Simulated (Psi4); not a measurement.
# BiCl3 (bismuth trichloride) at TPSSh/def2-SVP (core potential)

What is the vertical singlet–triplet gap of BiCl3 (bismuth trichloride) at TPSSh/def2-SVP (core potential)? 

Program for the calculation: Psi4 1.11.

## (1) The system as given

BiCl3: 4 atoms, total charge 0, spin state singlet. SMILES: `[Cl][Bi]([Cl])[Cl]`. The shape is that of a PBE0-D4/def2-TZVP optimisation.

Bond lengths: Cl1–Bi2 2.424 Å, Bi2–Cl3 2.424 Å, Bi2–Cl4 2.424 Å. Angles: Cl1–Bi2–Cl3 98.0°, Cl1–Bi2–Cl4 98.0°, Cl3–Bi2–Cl4 98.0°.

## (2) A single-point energy at TPSSh/def2-SVP (core potential)

job.json reads:

```json
{
  "schema_name": "qcschema_input",
  "schema_version": 1,
  "molecule": {
    "schema_name": "qcschema_molecule",
    "schema_version": 2,
    "symbols": ["Cl", "Bi", "Cl", "Cl"],
    "geometry": [1.98137784, 0.90026553, 3.39243634, -1.52047364, -0.16780768, 0.63986127, 0.37624447, -3.7832317, -1.4365698, -0.73226887, 2.93682337, -2.63408925],
    "molecular_charge": 0,
    "molecular_multiplicity": 1,
    "fix_symmetry": "c1"
  },
  "driver": "energy",
  "model": {
    "method": "tpssh",
    "basis": "def2-SVP"
  },
  "keywords": {
    "puream": true,
    "e_convergence": 1e-09,
    "d_convergence": 1e-08,
    "scf_type": "pk",
    "dft_radial_points": 99,
    "dft_spherical_points": 590,
    "scf_properties": ["QUADRUPOLE", "DIPOLE", "WIBERG_LOWDIN_INDICES"]
  }
}
```

Launch:

```bash
$ psi4 --qcschema job.json -n 1 --memory 1600MB
```

stdout:

```text
Psi4 1.11 release

   => Loading Basis Set <=

    Name: DEF2-SVP
    Role: ORBITAL
    Keyword: BASIS

    !!!  WARNING: ECP capability is in beta. Please check occupations closely.  !!!

         ---------------------------------------------------------
                                   SCF
                              RKS Reference
                        1 Threads,   1525 MiB Core
         ---------------------------------------------------------

  ==> Geometry <==

    Molecular point group: c1
    Full point group: C1

    Geometry (in Bohr), charge = 0, multiplicity = 1:

       Center              X                  Y                   Z               Mass
    ------------   -----------------  -----------------  -----------------  -----------------
         CL           2.812608438050     1.005988914455     3.041985991436    34.968852682000
         BI          -0.689243041950    -0.062084295545     0.289410921436   208.980399100000
         CL           1.207475068050    -3.677508315545    -1.787020148564    34.968852682000
         CL           0.098961728050     3.042546754455    -2.984539598564    34.968852682000

  Running in c1 symmetry.

[... 85 lines left out ...]
    Weights Tolerance      =       1.00E-15
[... 49 lines left out ...]
   @RKS iter SAD: -1593.27022737329389   -1.59327e+03   0.00000e+00
[... 1 line left out ...]
   @RKS iter   2: -1594.86841168386809   -2.92003e-02   3.42369e-03 DIIS/ADIIS
[... 1 line left out ...]
   @RKS iter   4: -1594.90443731731307   -7.59326e-04   1.66413e-04 DIIS/ADIIS
[... 1 line left out ...]
   @RKS iter   6: -1594.90455626685775   -4.95689e-06   6.46402e-06 DIIS
[... 1 line left out ...]
   @RKS iter   8: -1594.90455644767667   -2.26378e-08   3.42317e-07 DIIS
[... 1 line left out ...]
   @RKS iter  10: -1594.90455644820622   -2.31921e-11   2.28829e-09 DIIS
[... 28 lines left out ...]
    Final Occupation by Irrep:
[... 9 lines left out ...]
    Nuclear Repulsion Energy =            381.4582214009956260
[... 1 line left out ...]
    Two-Electron Energy =                1155.8929768611451436
[... 1 line left out ...]
    Empirical Dispersion Energy =           0.0000000000000000
[... 1 line left out ...]
    Total Energy =                      -1594.9045564482062218
[... 11 lines left out ...]
 ------------------------------------------------------------------------------------

 L = 1.  Multiply by 2.5417464519 to convert [e a0] to [Debye]
 Dipole X            :        -55.6180888           54.1711790           -1.4469097
 Dipole Y            :         -5.0097470            4.8795262           -0.1302208
 Dipole Z            :         23.3537333          -22.7463027            0.6074307
 Magnitude           :                                                    1.5746356

 L = 2.  Multiply by 1.3450342976 to convert [e a0^2] to [Debye ang]
 Quadrupole XX       :       -218.9477749          170.3617340          -48.5860409
 Quadrupole XY       :         21.6109052          -21.2849703            0.3259349
 Quadrupole XZ       :       -100.6781454           99.1593133           -1.5188321
[... 5 lines of this table left out ...]
 Traceless ZZ        :        -52.4491932           51.6582896           -0.7909036

 ------------------------------------------------------------------------------------

  Wiberg Bond Indices using Orthogonal Lowdin Orbitals:

  Irrep: 1 Size: 4 x 4

                 1                   2                   3                   4

    1     0.00000000000000     1.24890344133224     0.06683758308977     0.06683817962488
    2     1.24890344133224     0.00000000000000     1.24889701367370     1.24899282129048
    3     0.06683758308977     1.24889701367370     0.00000000000000     0.06684354933299
    4     0.06683817962488     1.24899282129048     0.06684354933299     0.00000000000000

  Atomic Valences:

 #  #
 Irrep: 1
      1:    1.382579204046892
      2:    3.746793276296423
      3:    1.382578146096464
      4:    1.382674550248350

	total time  =         12 seconds =       0.20 minutes

    Psi4 run time: 0:00:11.45
```

The result, in JSON:

```text
{
 "driver": "energy",
 "model": {
  "method": "tpssh",
  "basis": "def2-SVP"
 },
 "success": true,
 "return_result": -1594.9045564482062,
 "properties": {
  "calcinfo_nbasis": 80,
  "calcinfo_nmo": 80,
  "calcinfo_nalpha": 37,
  "calcinfo_nbeta": 37,
  "calcinfo_natom": 4,
  "nuclear_repulsion_energy": 381.4582214009956,
  "return_energy": -1594.9045564482062,
  "scf_one_electron_energy": -3040.1516881642456,
  "scf_two_electron_energy": 1155.8929768611451,
  "scf_xc_energy": -92.10406654610138,
  "scf_dipole_moment": [-1.446909734608468, -0.13022076846049302, 0.6074306810444234],
  "scf_total_energy": -1594.9045564482062,
  "scf_iterations": 10
 }
}
```

Run time: 13 s. Hardware: 1 thread of Intel Xeon 6975P-C (Granite Rapids), shared host; peak memory 0.72 GiB.

## (3) The triplet: energy and gradient at UTPSSh/def2-SVP (core potential)

calc.py reads:

```python
import psi4

psi4.set_memory('1600 MB')
psi4.set_num_threads(1)
psi4.set_output_file('bicl3.out', False)

molecule = psi4.geometry("""
0 3
Cl
Bi 1 2.423863
Cl 2 2.423862 1 98.04175
Cl 2 2.423768 3 98.03208 1 99.36105
symmetry c1
""")

psi4.set_options({
    'basis': 'def2-SVP',
    'reference': 'uks',
    'puream': True,
    'e_convergence': 1e-09,
    'd_convergence': 1e-08,
    'scf_type': 'pk',
    'dft_radial_points': 99,
    'dft_spherical_points': 590,
    'maxiter': 200,
})

energy_value, wavefunction = psi4.gradient('tpssh', return_wfn=True)
psi4.oeprop(wavefunction, 'LOWDIN_CHARGES', 'QUADRUPOLE', 'MAYER_INDICES', title='TPSSH')
print('gradient / Eh bohr^-1')
print(energy_value.np.round(6))
print(f'energy = {wavefunction.energy():.10f} Eh')
```

Launch:

```bash
$ python calc.py
```

bicl3.out:

```text
Psi4 1.11 release

gradient() will perform analytic gradient computation.

   => Loading Basis Set <=

    Name: DEF2-SVP
    Role: ORBITAL
    Keyword: BASIS

    !!!  WARNING: ECP capability is in beta. Please check occupations closely.  !!!

         ---------------------------------------------------------
                                   SCF
                              UKS Reference
                        1 Threads,   1525 MiB Core
         ---------------------------------------------------------

  ==> Geometry <==

    Molecular point group: c1
    Full point group: C1

    Geometry (in Angstrom), charge = 0, multiplicity = 3:

       Center              X                  Y                   Z               Mass
    ------------   -----------------  -----------------  -----------------  -----------------
         CL           0.263812471286     0.223934627369    -2.229390327487    34.968852682000
         BI           0.263812471286     0.223934627369     0.194472672513   208.980399100000
         CL           0.263812471286    -2.176092068474     0.533557992582    34.968852682000
         CL          -2.104217575974     0.613882255888     0.533627298175    34.968852682000

  Running in c1 symmetry.

[... 133 lines left out ...]
                        Total Energy        Delta E     RMS |[F,P]|
[... 6 lines left out ...]
   @UKS iter   5: -1594.72743461987375   -4.79970e-03   4.01247e-04 ADIIS/DIIS
[... 5 lines left out ...]
   @UKS iter  11: -1594.72841247469250   -8.67274e-06   7.79209e-06 DIIS
[... 5 lines left out ...]
   @UKS iter  17: -1594.72838713029500    3.85900e-07   9.49626e-06 DIIS
[... 5 lines left out ...]
   @UKS iter  23: -1594.72838599710349   -6.35453e-08   9.77335e-07 DIIS
[... 5 lines left out ...]
   @UKS iter  29: -1594.72838483344958    8.58529e-08   4.33484e-07 DIIS
[... 5 lines left out ...]
   @UKS iter  35: -1594.72838475321009   -1.02318e-11   1.45962e-08 DIIS
[... 13 lines left out ...]
   @S^2 Observed:                2.005862864E+00
[... 50 lines left out ...]
    One-Electron Energy =               -3039.8613010683188804
[... 28 lines left out ...]
 Dipole X            :         39.7808621          -39.1823146            0.5985476
[... 126 lines left out ...]
 Dipole Z            :         29.3296769          -28.8837347            0.4459422
[... 17 lines left out ...]
  Total alpha = 38.00000, Total beta = 36.00000, Total charge = -0.00000

  Mayer Bond Indices:

  Total Bond Index:
  Irrep: 1 Size: 4 x 4

                 1                   2                   3                   4

    1     0.00000000000000     0.80807467790320     0.12892277482682     0.12925181992699
    2     0.80807467790320     0.00000000000000     0.80536162797866     0.80329845734469
    3     0.12892277482682     0.80536162797866     0.00000000000000     0.12972048143654
    4     0.12925181992699     0.80329845734469     0.12972048143654     0.00000000000000

  Alpha Contribution:
  Irrep: 1 Size: 4 x 4

                 1                   2                   3                   4

    1     0.00000000000000     0.29587838566611     0.01485318772239     0.01487147863219
    2     0.29587838566611     0.00000000000000     0.29303385452676     0.29085827042912
    3     0.01485318772239     0.29303385452676     0.00000000000000     0.01489804003476
    4     0.01487147863219     0.29085827042912     0.01489804003476     0.00000000000000

  Beta Contribution:
  Irrep: 1 Size: 4 x 4

                 1                   2                   3                   4

    1     0.00000000000000     0.51219629223709     0.11406958710442     0.11438034129480
    2     0.51219629223709     0.00000000000000     0.51232777345191     0.51244018691557
    3     0.11406958710442     0.51232777345191     0.00000000000000     0.11482244140178
    4     0.11438034129480     0.51244018691557     0.11482244140178     0.00000000000000

  Atomic Valences:

 #  #
 Irrep: 1
      1:    1.066249272657006
      2:    2.416734763226549
      3:    1.064004884242023
      4:    1.062270758708221
```

The script printed:

```text
gradient / Eh bohr^-1
[[-0.015346 -0.012861  0.047476]
 [-0.012555 -0.010229 -0.008363]
 [-0.015399  0.045815 -0.019508]
 [ 0.043239 -0.022757 -0.01966 ]]
energy = -1594.7283847532 Eh
```

Run time: 51 s. Hardware: 1 thread of Intel Xeon 6975P-C (Granite Rapids), shared host; peak memory 0.71 GiB.

## (4) Results

At TPSSh/def2-SVP (core potential):

```
                                        quantity           value
                           singlet: total energy  -1594.90456 Eh
                          singlet: dipole moment          4.00 D
                            singlet: HOMO energy        -7.97 eV
                            singlet: LUMO energy        -2.39 eV
                          singlet: HOMO–LUMO gap         5.59 eV
                           triplet: total energy  -1594.72838 Eh
                          triplet: dipole moment          2.30 D
     triplet: HOMO energy (highest over α and β)        -3.22 eV
                                   triplet: ⟨S²⟩           2.006
               triplet: largest force on an atom      2.708 eV/Å
vertical energy of the triplet above the singlet        4.794 eV
```

**Reading.** At this shape the triplet lies 4.79 eV (463 kJ/mol) above the singlet.
